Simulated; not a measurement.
# Sc2Pt: from a guess to a relaxed structure, part 3 of 3

Where does this trial cell of Sc2Pt go when cell and atoms are let free?

DFT PBE, scalar-relativistic, plane waves, PAW. Earlier steps stand in the parts before.

### Step 4. Spin check on a coarse mesh

The input, input.yaml:

```yaml
crystal:
  lattice:
    - [3.7753585231, 0.0, 0.0]
    - [0.0, 3.7753585231, 0.0]
    - [0.0, 0.0, 5.1984872586]
  atoms:
    - { symbol: Sc, position: [0.0, 0.0, 0.0], spin: 1.0 }
    - { symbol: Sc, position: [0.5, 0.5, 0.5], spin: 1.0 }
    - { symbol: Pt, position: [0.0, 0.0, 0.5] }
basis:
  ecutwfc: 420
kpoints:
  mp_grid: { grid: [4, 4, 4] }
hamiltonian:
  xc: pbe
scf:
  occupations: { method: gaussian, width: 0.1 }
  lower_state_search: "off"
output:
  forces: true
  stress: true
  eigenvalues: true
  populations: true
magnetization:
  spin_polarized: true
```

The run is started by

```bash
> dft run input.yaml --threads 1 --pin off --max-ram 2560MiB --backend cpu --events-out ev --progress --plain --runs-dir out
```

What it wrote (excerpt; [...] marks lines left out):

```text
[...]
SCF converged after 22 iterations
Magnetization: -0.0005 μB (19.9998 up, 20.0002 down)
Absolute magnetization: 0.0005 μB (∫|ρ↑−ρ↓|, with the PAW one-centre terms)
Spin contamination: 0.0000 ħ² per cell (⟨S²⟩ above its minimum at these occupations)
Per-site moments (μB) at R_I (Å): [(-0.00014581800279295787, 1.07218799708625), (-6.783250113504908e-5, 1.1012024154014561), (9.352991115981399e-7, 1.07218799708625)]
[...]
       -0.207714       0.000000       0.000000
        0.000000      -0.207714       0.000000
        0.000000       0.000000       0.180953
  P = ⅓ Tr σ = -0.0782 GPa (-0.782 kbar)
--- Band table (eV; the first three rows and the last of 36) ---
[... band rows left out ...]
[...]
--- Löwdin populations: 3 sites ---
  site symbol       q [e]    m [muB]
     0     Sc     10.7016    -0.0003
     1     Sc     10.7462    -0.0001
     2     Pt     18.1452     0.0000
  spilling = 0.010175 (of n_electrons = 40.000000)
```

Run time: 12 s. Hardware: 1 thread of Arm Neoverse V1, shared host; peak memory 0.36 GiB.

By site:

| atom | Löwdin electrons |
| --- | --- |
| Sc1 | 10.70 |
| Sc2 | 10.75 |
| Pt3 | 18.15 |

The Löwdin counts miss 0.41 of the 40 electrons, which the atomic orbitals do not span, so they are no charges.

The same cell is solved with trial moments on Sc. The largest site moment that stays is 0.00 μB and the cell's total 0.00 μB. The workflow keeps spin only above 0.25 μB on a site, so the next run goes without spin.

### Step 5. Full relaxation

The end of the coarse run is made exact in the group found at a tolerance of 0.06 Å and reduced to its primitive cell.

The input, input.yaml:

```yaml
crystal:
  lattice:
    - [3.7753585231, 0.0, 0.0]
    - [0.0, 3.7753585231, 0.0]
    - [0.0, 0.0, 5.1984872586]
  atoms:
    - { symbol: Sc, position: [0.0, 0.0, 0.0] }
    - { symbol: Sc, position: [0.5, 0.5, 0.5] }
    - { symbol: Pt, position: [0.0, 0.0, 0.5] }
basis:
  ecutwfc: 420
kpoints:
  mp_grid: { grid: [12, 12, 10] }
hamiltonian:
  xc: pbe
scf:
  occupations: { method: gaussian, width: 0.1 }
output:
  forces: true
  stress: true
  eigenvalues: true
  write_density: true
  write_potential: true
  elf: true
  volumetric_format: npy
relax:
  adjacent_minimum: "off"
  f_tol: 0.01
  max_steps: 80
  cell: { stress_tol: 0.05 }
```

The run is started by

```bash
> dft run input.yaml --threads 1 --pin off --max-ram 2560MiB --backend cpu --events-out ev --progress --plain --runs-dir out
```

What it wrote (excerpt; [...] marks lines left out):

```text
Warning: RAYON_NUM_THREADS=1 ignored (pool sized by the plan → 1); use --threads N
[...]
[... 4 set-up lines as earlier in the session ...]
[...]
Crystal: 3 atoms, lattice volume = 74.096 Å³
[...]
  F+E_penalty+E_count = -16796.37720882 eV   max|allowed force component| = 1.353e-28 eV/Å   (the final SCF, on the basis selected at the relaxed cell)
  cell:  # Å, volume = 74.0556 Å³
    - [3.7760706716416217, 0.0, 0.0]
    - [0.0, 3.7760706716416217, 0.0]
    - [0.0, 0.0, 5.193712435379817]
  atoms:
    - { symbol: Sc, position: [4.15146214990313e-38, 8.302924299806261e-39, 0.0] }
    - { symbol: Sc, position: [0.49999999999999994, 0.49999999999999994, 0.49999999999999994] }
    - { symbol: Pt, position: [1.4114971309670644e-37, -1.660584859961252e-38, 0.49999999999999994] }
```

Wall time 60 s (1 thread of Arm Neoverse V1, shared host); peak memory 0.52 GiB.

The steps of the relaxation:

```
step  energy from step 1 (eV/cell)  largest force component (eV/Å)  pressure (GPa)  volume (Å³)
   1                        0.0000                          0.0000           -0.03        74.10
   2                        0.0000                          0.0000            0.02        74.06
   3                        0.0000                          0.0000            0.02        74.06
```

Step 1 is the start. Step 3 repeats the geometry before it on a plane-wave basis chosen anew for that cell, so its energy need not be comparable with the rows above.

|  | before | after | change |
| --- | --- | --- | --- |
| a (Å) | 3.775 | 3.776 | 0.0 % |
| b (Å) | 3.775 | 3.776 | 0.0 % |
| c (Å) | 5.198 | 5.194 | -0.1 % |
| volume (Å³/atom) | 24.70 | 24.69 | -0.1 % |
| shortest distance (Å) | 2.599 | 2.597 | -0.1 % |
| space group (0.01 Å) | P4/mmm | P4/mmm | same |

The run keeps the 16 symmetry operations of the start, so it could not have lowered the symmetry.

Density in a lattice plane of the grid's cell (edges 3.78 and 5.19 Å, at 0.000 of the third edge), which holds Sc and Pt.

Values in e/Å³, 12 rows by 8 columns:
```
 5.46  2.69  0.28  0.07  0.06  0.07  0.28  2.69
 0.94  0.46  0.14  0.08  0.07  0.08  0.14  0.46
 0.42  0.32  0.17  0.10  0.08  0.10  0.17  0.32
 1.82  0.99  0.33  0.14  0.10  0.14  0.33  0.99
 8.17  4.44  0.77  0.20  0.13  0.20  0.77  4.44
12.20  7.47  1.21  0.24  0.14  0.24  1.21  7.47
 8.17  4.44  0.77  0.20  0.13  0.20  0.77  4.44
 1.82  0.99  0.33  0.14  0.10  0.14  0.33  0.99
 0.42  0.32  0.17  0.10  0.08  0.10  0.17  0.32
 0.94  0.46  0.14  0.08  0.07  0.08  0.14  0.46
 5.46  2.69  0.28  0.07  0.06  0.07  0.28  2.69
 7.40  4.87  0.50  0.07  0.06  0.07  0.50  4.87
```
Columns run along the first of these edges and rows up along the second, over one cell in 8 and 12 even steps from the bottom left corner. Atoms in the plane (fractional): Sc at (0.00, 0.00), Pt at (0.00, 0.50).

ELF in the same plane.

Ten even steps from ' ' (0.00) to '@' (0.74):
```
--**@@@@++..  ..::--::..  ..++@@@@**
@@@@@@**--....::--==--::....--**@@@@
##**==::....::--======--::....::==**
::::....::----==========----::....::
----======++++++======++++++======--
++++====++++++++======++++++++====++
****++======++==========++======++**
%%%%##**==========--==========**##%%
@@@@%%##++========--========++##%%@@
@@@@@@%%**========--========**%%@@@@
@@@@%%##++========--========++##%%@@
%%%%##**==========--==========**##%%
****++======++==========++======++**
++++====++++++++======++++++++====++
----======++++++======++++++======--
::::....::----==========----::....::
##**==::....::--======--::....::==**
@@@@@@**--....::--==--::....--**@@@@
--**@@@@++..  ..::--::..  ..++@@@@**
  ::%%@@##::  ..::--::..  ::##@@%%::
```
Columns run along the first of these edges and rows up along the second, over one cell in 18 and 20 even steps from the bottom left corner. Atoms in the plane (fractional): Sc at (0.00, 0.00), Pt at (0.00, 0.50).

Both are smooth fields of the valence electrons: close to the nuclei they are not physical.

Outside the cores ELF peaks at 0.51 between the atoms, 2.5 Å from Sc.

### Step 6. Variant: xc_grid 3, dispersion d3bj

input.yaml: that of step 5 with these lines changed.

```diff
@@ -11,2 +11,3 @@
   ecutwfc: 420
+  xc_grid: 3
 kpoints:
@@ -15,2 +16,3 @@
   xc: pbe
+  dispersion: d3bj
 scf:
@@ -19,8 +21,4 @@
   forces: true
+  eigenvalues: true
   stress: true
-  eigenvalues: true
-  write_density: true
-  write_potential: true
-  elf: true
-  volumetric_format: npy
 relax:
```

The run is started by

```bash
> dft run input.yaml --threads 1 --pin off --max-ram 2560MiB --backend cpu --events-out ev --progress --plain --runs-dir out
```

What it wrote (excerpt; [...] marks lines left out):

```text
Warning: RAYON_NUM_THREADS=1 ignored (pool sized by the plan → 1); use --threads N
[...]
[... 4 set-up lines as earlier in the session ...]
[...]
Crystal: 3 atoms, lattice volume = 74.096 Å³
[...]
  F+E_penalty+E_count = -16797.62833705 eV   max|allowed force component| = 1.972e-30 eV/Å   (the final SCF, on the basis selected at the relaxed cell)
  cell:  # Å, volume = 71.5608 Å³
    - [3.7302586324651834, 2.1639351300102035e-35, 0.0]
    - [2.1639351300102035e-35, 3.7302586324651834, 0.0]
    - [0.0, 0.0, 5.142773750521564]
  atoms:
    - { symbol: Sc, position: [-1.0627743103752013e-35, 2.1255486207504026e-36, 0.0] }
    - { symbol: Sc, position: [0.5, 0.5, 0.5] }
    - { symbol: Pt, position: [-1.2221904569314817e-35, 5.3138715518760064e-37, 0.5] }
```

Run time: 91 s. Hardware: 1 thread of Arm Neoverse V1, shared host; peak memory 0.55 GiB.

| run | ending | energy change | pressure (GPa) | gap (eV) | force (eV/Å) | cycles | time |
| --- | --- | --- | --- | --- | --- | --- | --- |
| step 5 | converged | 0 | 0.0 | 0.00 | 0.00 | - | 60 s |
| variant | converged | -417.0 meV/atom (offset of the dispersion model) | 0.0 | 0.00 | 0.00 | - | 91 s |

Changing the numerical grids and dispersion term moves the energy by -417.0 meV/atom, and the final volume goes from 74.06 to 71.56 Å³.

### Step 7. Summary of results

The summary covers parts 1 to 3. Changes of volume or cell count from the first structure of part 1.

| quantity | value |
| --- | --- |
| symmetry at the end (tolerance 0.05 Å) | space group P4/mmm (No. 123) |
| conventional cell | a = 3.776 Å, b = 3.776 Å, c = 5.194 Å, α = 90.00°, β = 90.00°, γ = 90.00° |
| volume | 24.69 Å³/atom |
| energy over the elements | -0.58 eV/atom |
| gap on the mesh | none (metal) |

**Reading.** The space group P4/mmm (No. 123) is kept, and the volume per atom grows by 32.3 % from the first guess. It lies below the elements, which doesn't yet make it stable: competing phases were not computed in this session. No finished test with a distortion of lower symmetry is shown, so the end may be a saddle point. Spin-orbit coupling is left out for Pt. Other magnetic orders were not searched.
